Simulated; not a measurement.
# Sr2CoReO6: one candidate structure, part 2 of 2

Where does Sr2CoReO6 go from the start given, K2NaCrF6 type (Fm-3m, No. 225)?

DFT PBE, scalar-relativistic, plane waves, PAW. The steps go on from the part before.

## 4. Full relaxation (candidate A)

input.yaml

```yaml
crystal:
  lattice:
    - [0.0, 3.9711628494, 3.9711628494]
    - [3.9711628494, 0.0, 3.9711628494]
    - [3.9711628494, 3.9711628494, 0.0]
  atoms:
    - { symbol: Sr, position: [0.25, 0.25, 0.25] }
    - { symbol: Sr, position: [0.75, 0.75, 0.75] }
    - { symbol: Co, position: [0.5, 0.5, 0.5], spin: 2.51 }
    - { symbol: Re, position: [0.0, 0.0, 0.0], spin: -0.3 }
    - { symbol: O, position: [0.7589190763, 0.2410809237, 0.2410809237] }
    - { symbol: O, position: [0.2410809237, 0.7589190763, 0.2410809237] }
    - { symbol: O, position: [0.2410809237, 0.7589190763, 0.7589190763] }
    - { symbol: O, position: [0.7589190763, 0.2410809237, 0.7589190763] }
    - { symbol: O, position: [0.2410809237, 0.2410809237, 0.7589190763] }
    - { symbol: O, position: [0.7589190763, 0.7589190763, 0.2410809237] }
basis:
  ecutwfc: 420
kpoints:
  mp_grid: { grid: [8, 8, 8] }
hamiltonian:
  xc: pbe
scf:
  occupations: { method: gaussian, width: 0.1 }
output:
  forces: true
  stress: true
  eigenvalues: true
  populations: true
  write_density: true
  write_potential: true
  elf: true
  volumetric_format: npy
magnetization:
  spin_polarized: true
relax:
  adjacent_minimum: "off"
  f_tol: 0.01
  max_steps: 80
  cell: { stress_tol: 0.05 }
```

Command:

```console
dft run input.yaml --threads 1 --pin off --max-ram 2560MiB --backend cpu --events-out ev --progress --plain --runs-dir out
```

The program printed:

```text
Warning: RAYON_NUM_THREADS=1 ignored (pool sized by the plan → 1); use --threads N
Engine: dft, aarch64-unknown-linux-gnu
Pseudopotentials: kind: paw
Pseudopotential: Sr, paw, valence charge 10, recommended cutoff 420 eV (normal), Sr.paw
Pseudopotential: Co, paw, valence charge 17, recommended cutoff 420 eV (normal), Co.paw
Pseudopotential: Re, paw, valence charge 15, recommended cutoff 420 eV (normal), Re.paw
Pseudopotential: O, paw, valence charge 6, recommended cutoff 420 eV (normal), O.paw
Functional definition: PBE
  parameter kappa = 0.804
  parameter beta = 0.06672455060314922
  exchange = pbe_x(kappa = kappa, mu = beta*pi^2/3)
  correlation = pbe_c(beta = beta)
Crystal: 10 atoms, lattice volume = 125.252 Å³
Basis set: ecut = 420 eV, 2445 PW (Γ), exchange–correlation on 80×80×80 points (8 copies of the dense FFT grid, shifted against one another)
Bands: 56, of which v1, the nominal top of the filled ones, is band 44 counted from 1 (43 counted from 0)
Symmetry: 48 space group operations
Space group: Fm-3m (ITA 225), of the structure as read, at distance tolerance 5.0e-5 Å
Magnetic group: BNS 225.116 (UNI 1618), of the structure as read, at distance tolerance 5.0e-5 Å
k-points: 29 of 512
Non-local potential: Sr, projectors of the file, l = 0: 3, l = 1: 2, l = 2: 2
Non-local potential: Co, projectors of the file, l = 0: 3, l = 1: 2, l = 2: 3, l = 3: 1
Non-local potential: Re, projectors of the file, l = 0: 3, l = 1: 2, l = 2: 2, l = 3: 1
Non-local potential: O, projectors of the file, l = 0: 2, l = 1: 2, l = 2: 1
PAW form: soft (Blöchl's): semilocal exchange-correlation on the pseudo side does not see the compensation charge
PAW one-centre angular grid: Sr, 110 points (default); XC on 64 Gauss nodes
PAW one-centre angular grid: Co, 590 points (default); XC on 64 Gauss nodes
PAW one-centre angular grid: Re, 590 points (default); XC on 64 Gauss nodes
PAW one-centre angular grid: O, 110 points (default); XC on 64 Gauss nodes
Initial density: superposition of atomic densities (chi_scale 0.1, normalization cell, long waves kept (reshape's long-wave potential 0.00 eV rms))
Starting moments: Σ|m| = 2.81 μB on 2 of 10 sites
Initial wavefunctions: pseudopotential atomic-orbital guess
Functional: x = pbe(κ = 0.804, μ = 0.2195149727645171), c = pbe(β = 0.06672455060314922)
SCF iter   1: F=—  HF=-26492.649842 eV  |F-HF|=—  |Δ(HF+E_count)|=         —  Δρ=5.97e-2 (↑5.55e-2 ↓5.97e-2)  dr2=1.65e1  dr2_m=2.24e-1  M=2.012 μB ∫|m|=2.632 μB  β_m=0.30  ethr=3.10e-3  ⟨swp⟩=8.7  Hψ=14993  notcnv=0
Mixer restart at iter 1: flushing history
preconditioner: auto → Resta (q_TF=auto, 2.572 Å⁻¹)  ε∞=5.6  [insulator: Δε(μ)=0.191 eV  Ē_g=12.690 eV  σ=0.100 eV  W_gap=0.81  n_scr=26 (ndim 8)  ℏωp=27.4 eV  f_vac=0.000  D(μ)=0.44/eV (n_scr^D=0)  ε∞_Penn≈5.6]
spin=Collinear: Resta preconditioning applied to the charge; magnetization (m = ρ↑ − ρ↓) channel mixes plain (no charge-response kernel on spin).
SCF iter   2: F=—  HF=-26493.392993 eV  |F-HF|=—  |Δ(HF+E_count)|=   7.43e-1  Δρ=2.57e-2 (↑2.28e-2 ↓2.57e-2)  dr2=3.00e0  dr2_m=1.48e-1  M=2.120 μB ∫|m|=2.901 μB  β_m=0.36  ethr=3.10e-3  ⟨swp⟩=3.0  Hψ=7062  notcnv=0  defer=271
preconditioner: auto → Kerker (q_TF=auto, 2.572 Å⁻¹)  [metal: Δε(μ)=0.050 eV  Ē_g=12.818 eV  σ=0.100 eV  W_gap=0.28  n_scr=26 (ndim 8)  ℏωp=27.4 eV  f_vac=0.000  D(μ)=3.63/eV (n_scr^D=26)]
spin=Collinear: Kerker preconditioning applied to the charge; magnetization (m = ρ↑ − ρ↓) channel mixes plain (no charge-response kernel on spin).
SCF iter   3: F=—  HF=-26493.161503 eV  |F-HF|=—  |Δ(HF+E_count)|=   2.31e-1  Δρ=1.53e-2 (↑1.42e-2 ↓1.53e-2)  dr2=1.22e0  dr2_m=4.36e-2  M=2.071 μB ∫|m|=2.927 μB  β_m=0.50  ethr=3.10e-3  ⟨swp⟩=2.7  Hψ=4308  notcnv=0  defer=260
SCF iter   4: F=—  HF=-26492.973652 eV  |F-HF|=—  |Δ(HF+E_count)|=   1.88e-1  Δρ=7.80e-3 (↑5.97e-3 ↓7.80e-3)  dr2=2.05e-1  dr2_m=2.65e-3  M=2.023 μB ∫|m|=3.053 μB  β_m=0.75  ethr=1.39e-3  ⟨swp⟩=4.2  Hψ=6547  notcnv=0  defer=259
SCF iter   5: F=—  HF=-26493.052789 eV  |F-HF|=—  |Δ(HF+E_count)|=         —  Δρ=4.88e-3 (↑3.27e-3 ↓4.88e-3)  dr2=3.62e-2  dr2_m=1.13e-2  M=2.001 μB ∫|m|=3.192 μB  β_m=0.75  ethr=2.33e-4  ⟨swp⟩=3.0  Hψ=6088  notcnv=0  defer=230
Mixer restart at iter 5: flushing history
SCF iter   6: F=—  HF=-26493.047611 eV  |F-HF|=—  |Δ(HF+E_count)|=   5.18e-3  Δρ=4.13e-3 (↑2.54e-3 ↓4.13e-3)  dr2=3.29e-2  dr2_m=9.85e-4  M=2.001 μB ∫|m|=3.125 μB  β_m=0.64  ethr=4.11e-5  ⟨swp⟩=2.0  Hψ=6034  notcnv=0  defer=230
SCF iter   7: F=—  HF=-26493.048646 eV  |F-HF|=—  |Δ(HF+E_count)|=   1.03e-3  Δρ=8.47e-4 (↑6.74e-4 ↓8.47e-4)  dr2=3.05e-3  dr2_m=9.32e-5  M=2.001 μB ∫|m|=3.161 μB  β_m=0.66  ethr=3.74e-5  ⟨swp⟩=2.0  Hψ=6503  notcnv=0  defer=231
SCF iter   8: F=—  HF=-26493.048510 eV  |F-HF|=—  |Δ(HF+E_count)|=   1.36e-4  Δρ=1.17e-3 (↑5.16e-4 ↓1.17e-3)  dr2=2.76e-3  dr2_m=1.89e-4  M=2.000 μB ∫|m|=3.140 μB  β_m=0.74  ethr=3.47e-6  ⟨swp⟩=2.0  Hψ=5829  notcnv=0  defer=231
[... 6 lines left out ...]
SCF 1 converged in 14 iterations: F = -26493.048670 eV  dr2 = 6.34e-8
relax step   1: F+E_penalty+E_count = -26493.04867017 eV  Δ(F+E_penalty+E_count) = +0.000e0 eV  max|allowed force component| = 1.499e-3 eV/Å  Δτ_max = 0.0000 Å  P = -0.013 GPa  Ω = 125.252 Å³  (14 SCF iters, dr2 threshold 1.00e-7 eV, accepted)
Initial density: handed on by an earlier stage of this run
Starting moments: Σ|m| = 2.81 μB on 2 of 10 sites; this step starts from the density that it was given
Initial wavefunctions: pseudopotential atomic-orbital guess (no wavefunctions were taken with the density)
[... 2 lines left out ...]
eigensolver tolerance schedule: the retry pair's looser diagonalisation over-reported the residual by 323502.21 of it (diagonalisation noise at an unbounded share of the residual, at the tolerance the schedule requests for it); recorded, not acted on — ethr = c·dr2/N_el stays at c = 1.0e-1
preconditioner: auto → Kerker (q_TF=auto, 2.390 Å⁻¹)  [metal: Δε(μ)=0.017 eV  Ē_g=12.976 eV  σ=0.100 eV  W_gap=0.10  n_scr=26 (ndim 8)  ℏωp=27.4 eV  f_vac=0.005  D(μ)=2.70/eV (n_scr^D=14)]
spin=Collinear: Kerker preconditioning applied to the charge; magnetization (m = ρ↑ − ρ↓) channel mixes plain (no charge-response kernel on spin).
[... 3 lines left out ...]
SCF iter   5: F=—  HF=-26493.048670 eV  |F-HF|=—  |Δ(HF+E_count)|=  4.73e-11  Δρ=6.98e-7 (↑6.51e-7 ↓6.98e-7)  dr2=2.22e-9  dr2_m=2.36e-11  M=2.000 μB ∫|m|=3.146 μB  β_m=0.63  ethr=3.75e-12  ⟨swp⟩=1.1  Hψ=3259  notcnv=0
SCF iter   6: F=—  HF=-26493.048670 eV  |F-HF|=—  |Δ(HF+E_count)|=  7.28e-12  Δρ=6.53e-7 (↑5.91e-7 ↓6.53e-7)  dr2=1.92e-9  dr2_m=2.79e-11  M=2.000 μB ∫|m|=3.146 μB  β_m=0.82  ethr=2.52e-12  ⟨swp⟩=1.9  Hψ=3417  notcnv=0
SCF iter   7: F=—  HF=-26493.048670 eV  |F-HF|=—  |Δ(HF+E_count)|=  7.28e-11  Δρ=5.75e-7 (↑5.12e-7 ↓5.75e-7)  dr2=1.44e-9  dr2_m=2.07e-11  M=2.000 μB ∫|m|=3.146 μB  β_m=0.72  ethr=2.18e-12  ⟨swp⟩=1.0  Hψ=3248  notcnv=0
SCF iter   8: F=—  HF=-26493.048670 eV  |F-HF|=—  |Δ(HF+E_count)|=  1.46e-11  Δρ=4.48e-7 (↑3.99e-7 ↓4.48e-7)  dr2=8.83e-10  dr2_m=1.30e-11  M=2.000 μB ∫|m|=3.146 μB  β_m=0.74  ethr=1.64e-12  ⟨swp⟩=1.0  Hψ=3248  notcnv=0
SCF iter   9: F=—  HF=-26493.048670 eV  |F-HF|=—  |Δ(HF+E_count)|=  7.28e-12  Δρ=3.72e-7 (↑3.36e-7 ↓3.72e-7)  dr2=6.13e-10  dr2_m=8.22e-12  M=2.000 μB ∫|m|=3.146 μB  β_m=0.87  ethr=1.00e-12  ⟨swp⟩=1.0  Hψ=3248  notcnv=0
SCF iter  10: F=—  HF=-26493.048670 eV  |F-HF|=—  |Δ(HF+E_count)|=  3.27e-11  Δρ=3.24e-8 (↑2.89e-8 ↓3.24e-8)  dr2=3.59e-12  dr2_m=2.04e-13  M=2.000 μB ∫|m|=3.146 μB  β_m=0.94  ethr=1.00e-12  ⟨swp⟩=2.0  Hψ=4103  notcnv=0
SCF iter  11: F=—  HF=-26493.048670 eV  |F-HF|=—  |Δ(HF+E_count)|=  3.64e-12  Δρ=2.71e-8 (↑1.60e-8 ↓2.71e-8)  dr2=1.23e-12  dr2_m=1.08e-13  M=2.000 μB ∫|m|=3.146 μB  β_m=0.85  ethr=1.00e-12  ⟨swp⟩=1.0  Hψ=3248  notcnv=0
SCF iter  12: F=—  HF=-26493.048670 eV  |F-HF|=—  |Δ(HF+E_count)|=  3.64e-12  Δρ=2.81e-8 (↑3.37e-9 ↓2.81e-8)  dr2=8.85e-13  dr2_m=2.27e-13  M=2.000 μB ∫|m|=3.146 μB  β_m=0.92  ethr=1.00e-12  ⟨swp⟩=1.0  Hψ=3248  notcnv=0
SCF iter  13: F=—  HF=-26493.048670 eV  |F-HF|=—  |Δ(HF+E_count)|=  7.28e-12  Δρ=1.61e-8 (↑8.35e-9 ↓1.61e-8)  dr2=5.58e-13  dr2_m=6.69e-14  M=2.000 μB ∫|m|=3.146 μB  β_m=0.96  ethr=1.00e-12  ⟨swp⟩=1.0  Hψ=3248  notcnv=0
SCF iter  14: F=-26493.048670 eV  HF=-26493.048670 eV  |F-HF|=5.82e-11  |Δ(HF+E_count)|=  3.64e-12  Δρ=1.93e-7 (↑1.70e-8 ↓1.93e-7)  dr2=6.27e-11  dr2_m=8.91e-12  M=2.000 μB ∫|m|=3.146 μB  ethr=1.00e-12  ⟨swp⟩=3.2  Hψ=10659  notcnv=0
SCF 2 converged in 14 iterations: F = -26493.048670 eV  dr2 = 6.27e-11
relax step   2: F+E_penalty+E_count = -26493.04867022 eV  Δ(F+E_penalty+E_count) = -5.396e-8 eV  max|allowed force component| = 1.375e-3 eV/Å  Δτ_max = 0.0000 Å  P = -0.013 GPa  Ω = 125.252 Å³  stress off target by 1.27e-2 GPa  SCF on the basis re-selected at this cell (its energy is not comparable with the rows above)  (14 SCF iters)
basis re-selected at this cell: Δ(F+E_penalty+E_count) = -5.396e-8 eV, ΔP = +0.000 GPa vs the last step (what re-selecting the basis moved, of the pressure what is left beyond the Pulay correction that the steps carried, after the strain that the cell walked since its last selection, with what the two solves' SCF thresholds leave and, on support functions, any second-order correction that the steps lacked; it is no measure of the basis error at this ecutwfc). This SCF's stress stands 1.27e-2 GPa from its target on what of the cell is left free (relax.cell.stress_tol is 5.00e-2 GPa) and its largest allowed force component is 1.37e-3 eV/Å (relax.f_tol is 1.00e-2 eV/Å): within both
SCF converged after 14 iterations
Magnetization: 2.0004 μB (45.0002 up, 42.9998 down)
Absolute magnetization: 3.1525 μB (∫|ρ↑−ρ↓|, with the PAW one-centre terms)
Spin contamination: 0.4695 ħ² per cell (⟨S²⟩ above its minimum at these occupations)
Per-site moments (μB) at R_I (Å): [(-0.0055839494032268846, 1.1586834410788864), (-0.005583949403227135, 1.1586834410788862), (2.2854130691998797, 0.8482730988629072), (-0.2680563550521639, 0.7898315765145926), (0.026295959682871385, 0.7898315765145926), (0.026295959682871357, 0.7898315765145926), (0.026295959682871274, 0.7898315765145928), (0.02629595968287131, 0.7898315765145928), (0.02629595968287134, 0.7898315765145927), (0.026295959682871337, 0.7898315765145928)]
Free energy (F): -26493.048670 eV
Harris-Foulkes:  -26493.048670 eV  (|F-HF|=5.82e-11)
Internal energy: -26493.035150 eV  (E = F + TS)
E sigma→0 (E₀):  -26493.041910 eV
Entropy (-TS):   -0.013520 eV (-1.352 meV/atom)
Fermi energy:    12.325138 eV
--- Per-component energies (eV) ---
  E_band       = -667.061849
  E_kinetic    = 2524.881476
  E_local      = -8392.847869  (includes V_loc(G=0)·N_el)
  E_nonlocal   = 1202.230015
  E_hartree    = 3161.370038
  E_xc         = -1350.341041
  E_vxc        = -1395.394389  (∫ρ·V_xc dr)
  E_paw        = -16513.018688  (= ΣΔE_a)
  E_vpaw       = -928.686325  (= ΣTr[D̂ρ^β])
  E_aug_tail   = 0.014744  (compensation charges beyond the density's cutoff)
  E_ewald      = -7125.323826
  E_smearing   = -0.013520  (= −TS)
  E_closure    = 0.000000  (closes the sum)
  Σ components = -26493.048670   (vs F -26493.048670, Δ=0.00e0)
--- Forces (eV/Å), atoms counted from 1 ---
  atom   1  Sr     0.00000000    -0.00000000    -0.00000000
  atom   2  Sr    -0.00000000     0.00000000     0.00000000
  atom   3  Co     0.00000000    -0.00000000     0.00000000
  atom   4  Re    -0.00000000     0.00000000    -0.00000000
  atom   5  O      0.00137492    -0.00000000     0.00000000
  atom   6  O      0.00000000     0.00137492     0.00000000
  atom   7  O     -0.00137492     0.00000000     0.00000000
  atom   8  O     -0.00000000    -0.00137492     0.00000000
  atom   9  O     -0.00000000     0.00000000     0.00137492
  atom  10  O     -0.00000000    -0.00000000    -0.00137492
  max |Σ_I F_I| component: 1.84e-17 eV/Å
--- Stress (GPa, compression-positive) ---
       -0.012653       0.000000       0.000000
        0.000000      -0.012653      -0.000000
       -0.000000      -0.000000      -0.012653
  P = ⅓ Tr σ = -0.0127 GPa (-0.127 kbar)
--- Band table (eV; the first three rows and the last of 58) ---
  k-point 0 ↑: bands = ["-84.3230", "-70.5658", "-47.6097", "-47.6097", "-47.6097", "-32.4027", "-32.4027", "-32.4027", "-22.9432", "-22.8955", "-7.8855", "-6.8908", "-6.8908", "-6.3811", "-6.3811", "-6.3811", "-5.1327", "-5.1327", "-5.1327", "-4.9131", "-4.9131", "-4.9131", "4.0730", "4.7606", "4.7606", "5.4631", "5.4631", "5.4631", "6.7667", "6.7667", "6.7667", "8.7209", "8.7209", "8.7209", "9.2591", "9.2591", "9.2591", "9.6982", "9.6982", "9.6982", "9.8517", "9.8517", "9.8517", "10.3867", "10.3867", "12.7812", "12.7812", "12.7812", "15.3835", "15.3835", "15.5447", "16.7115", "16.7115", "16.7115", "18.1761", "18.1761"]
[... 3 lines left out ...]
--- Relaxed structure (1 steps of the walk, 1 accepted, 1 SCFs on fresh bases) ---
  F+E_penalty+E_count = -26493.04867022 eV   max|allowed force component| = 1.375e-3 eV/Å   (the final SCF, on the basis selected at the relaxed cell)
  cell:  # Å, volume = 125.2515 Å³
    - [0.0, 3.9711628494, 3.9711628494]
    - [3.9711628494, 0.0, 3.9711628494]
    - [3.9711628494, 3.9711628494, 0.0]
  atoms:
    - { symbol: Sr, position: [0.24999999999999997, 0.24999999999999997, 0.24999999999999997] }
    - { symbol: Sr, position: [0.7499999999999999, 0.7499999999999999, 0.7499999999999999] }
    - { symbol: Co, position: [0.49999999999999994, 0.49999999999999994, 0.49999999999999994] }
    - { symbol: Re, position: [0.0, 0.0, 0.0] }
    - { symbol: O, position: [0.7589190763, 0.24108092369999995, 0.24108092369999995] }
    - { symbol: O, position: [0.24108092369999995, 0.7589190763, 0.24108092369999995] }
    - { symbol: O, position: [0.2410809236999999, 0.7589190763, 0.7589190763] }
    - { symbol: O, position: [0.7589190763, 0.2410809236999999, 0.7589190763] }
    - { symbol: O, position: [0.24108092369999998, 0.24108092369999998, 0.7589190762999999] }
    - { symbol: O, position: [0.7589190763, 0.7589190763, 0.2410809236999999] }
--- Löwdin populations: 10 sites ---
  site symbol       q [e]    m [muB]
     0     Sr      8.2928    -0.0084
     1     Sr      8.2928    -0.0084
     2     Co     15.9162     2.3133
     3     Re     13.3237    -0.4715
     4      O      6.9032     0.0339
     5      O      6.9032     0.0339
     6      O      6.9032     0.0339
     7      O      6.9032     0.0339
     8      O      6.9032     0.0339
     9      O      6.9032     0.0339
  spilling = 0.008581 (of n_electrons = 88.000000)
```

Run time: 1.8 min. Hardware: 1 thread of Arm Neoverse V1, shared host; peak memory 0.64 GiB.

The steps of the relaxation:

| step | E - E(step 1) (eV/cell) | largest force component (eV/Å) | pressure (GPa) | volume (Å³) |
| --- | --- | --- | --- | --- |
| 1 | 0.0000 | 0.0015 | -0.01 | 125.25 |
| 2 | 0.0000 | 0.0014 | -0.01 | 125.25 |

Step 1 is the start. Step 2 repeats the geometry before it on a plane-wave basis chosen anew for that cell, so its energy need not be comparable with the rows above.

Lengths and angles in the start's conventional setting:

|  | before | after | change |
| --- | --- | --- | --- |
| a (Å) | 7.942 | 7.942 | 0.0 % |
| b (Å) | 7.942 | 7.942 | 0.0 % |
| c (Å) | 7.942 | 7.942 | 0.0 % |
| volume (Å³/atom) | 12.53 | 12.53 | 0.0 % |
| shortest distance (Å) | 1.915 | 1.915 | 0.0 % |
| space group (0.01 Å) | Fm-3m | Fm-3m | same |

The run keeps the 48 symmetry operations of the start, so it could not have lowered the symmetry.

Site by site:

| atom | moment in the atom's sphere (μB) | Löwdin electrons |
| --- | --- | --- |
| Sr1 | -0.01 | 8.29 |
| Sr2 | -0.01 | 8.29 |
| Co3 | 2.29 | 15.92 |
| Re4 | -0.27 | 13.32 |
| O5 | 0.03 | 6.90 |
| O6 | 0.03 | 6.90 |
| O7 | 0.03 | 6.90 |
| O8 | 0.03 | 6.90 |
| O9 | 0.03 | 6.90 |
| O10 | 0.03 | 6.90 |

The Löwdin counts miss 0.76 of the 88 electrons, which the atomic orbitals do not span, so they are no charges.

Axes a, b and c in the maps are those of this run's conventional cell (a, b, c = 7.942, 7.942, 7.942 Å).

Density in a lattice plane of the grid's cell (edges 7.94 and 7.94 Å, at 0.000 of the third edge), which holds Co and Re and O.

Ten even steps from '0' (0.03 e/Å³) to '9' (47.47 e/Å³):
```
110000000001210000000001
000000000000000000000000
000000000000000000000000
100000000000000000000000
110000000001110000000001
000000000000100000000000
000000000000000000000000
000000000000000000000000
210000000001110000000001
940000110001110001100004
210000000001110000000001
000000000000000000000000
000000000000000000000000
000000000000100000000000
110000000001110000000001
100000000000000000000000
000000000000000000000000
000000000000000000000000
110000000001210000000001
110001100004940000110001
```
Columns run along the first of these edges and rows up along the second, over one cell in 24 and 20 even steps from the bottom left corner. Atoms in the plane (fractional): Co at (0.00, 0.50), Co at (0.50, 0.00), Re at (0.00, 0.00), Re at (0.50, 0.50), O at (0.24, 0.00), O at (0.74, 0.50), O at (0.26, 0.50), O at (0.76, 0.00), O at (0.00, 0.24), O at (0.50, 0.74), O at (0.00, 0.76), O at (0.50, 0.26).

ELF in the same plane.

Values, 12 rows by 12 columns:
```
0.57 0.28 0.59 0.81 0.46 0.14 0.29 0.14 0.46 0.81 0.59 0.28
0.78 0.59 0.06 0.14 0.05 0.46 0.76 0.46 0.05 0.14 0.06 0.59
0.31 0.81 0.14 0.01 0.14 0.81 0.31 0.81 0.14 0.01 0.14 0.81
0.76 0.46 0.05 0.14 0.06 0.59 0.78 0.59 0.06 0.14 0.05 0.46
0.29 0.14 0.46 0.81 0.59 0.28 0.57 0.28 0.59 0.81 0.46 0.14
0.98 0.29 0.76 0.31 0.78 0.57 0.20 0.57 0.78 0.31 0.76 0.29
0.29 0.14 0.46 0.81 0.59 0.28 0.57 0.28 0.59 0.81 0.46 0.14
0.76 0.46 0.05 0.14 0.06 0.59 0.78 0.59 0.06 0.14 0.05 0.46
0.31 0.81 0.14 0.01 0.14 0.81 0.31 0.81 0.14 0.01 0.14 0.81
0.78 0.59 0.06 0.14 0.05 0.46 0.76 0.46 0.05 0.14 0.06 0.59
0.57 0.28 0.59 0.81 0.46 0.14 0.29 0.14 0.46 0.81 0.59 0.28
0.20 0.57 0.78 0.31 0.76 0.29 0.98 0.29 0.76 0.31 0.78 0.57
```
Columns run along the first of these edges and rows up along the second, over one cell in 12 and 12 even steps from the bottom left corner. Atoms in the plane (fractional): Co at (0.00, 0.50), Co at (0.50, 0.00), Re at (0.00, 0.00), Re at (0.50, 0.50), O at (0.24, 0.00), O at (0.74, 0.50), O at (0.26, 0.50), O at (0.76, 0.00), O at (0.00, 0.24), O at (0.50, 0.74), O at (0.00, 0.76), O at (0.50, 0.26).

Both are smooth fields of the valence electrons: close to the nuclei they are not physical.

Spin density (up less down) in a lattice plane of the grid's cell (edges 7.94 and 7.94 Å, at 0.000 of the third edge), which holds Co and Re and O.

Ten even steps from '0' (-0.13 e/Å³) to '9' (8.41 e/Å³):
```
000000000001310000000000
000000000000000000000000
000000000000000000000000
000000000000000000000000
000000000000000000000000
000000000000000000000000
000000000000000000000000
000000000000000000000000
310000000000000000000001
941000000000000000000014
310000000000000000000001
000000000000000000000000
000000000000000000000000
000000000000000000000000
000000000000000000000000
000000000000000000000000
000000000000000000000000
000000000000000000000000
000000000001310000000000
000000000014941000000000
```
Columns run along the first of these edges and rows up along the second, over one cell in 24 and 20 even steps from the bottom left corner. Atoms in the plane (fractional): Co at (0.00, 0.50), Co at (0.50, 0.00), Re at (0.00, 0.00), Re at (0.50, 0.50), O at (0.24, 0.00), O at (0.74, 0.50), O at (0.26, 0.50), O at (0.76, 0.00), O at (0.00, 0.24), O at (0.50, 0.74), O at (0.00, 0.76), O at (0.50, 0.26).

The highest ELF values outside the cores: 0.83 beside O, off the lines to its neighbours, 0.6 Å from O; 0.83 in the shell around O, 0.6 Å from O.

## 5. Ranking

The summary covers parts 1 to 2.

Formation energies count from the elements, computed with the same settings in runs not shown here.

Rows marked E are candidates relaxed earlier by the same steps.

```
candidate                           start  space group at the end  atoms  volume (Å³/atom)  energy above the lowest (meV/atom)  gap on the mesh (eV)  formation energy (eV/atom)  largest moment (μB)
       E1  K2NaScF6 type (Fm-3m, No. 225)                   Fm-3m     10             12.52                                 0.0                  0.00                      -2.056                 2.29
        A  K2NaCrF6 type (Fm-3m, No. 225)                   Fm-3m     10             12.53                                 0.0                  0.00                      -2.056                 2.29
```

In words: E1 and A end within 0.1 meV/atom of each other in the same space group, most likely the same structure. The ranking holds among these candidates alone. With -2.06 eV/atom the lowest lies under the elements, which doesn't yet make it stable against other compounds of them. These runs have no spin-orbit coupling; with Re it would split and shift bands. Without a U such compounds often come out metallic though many are antiferromagnetic insulators.
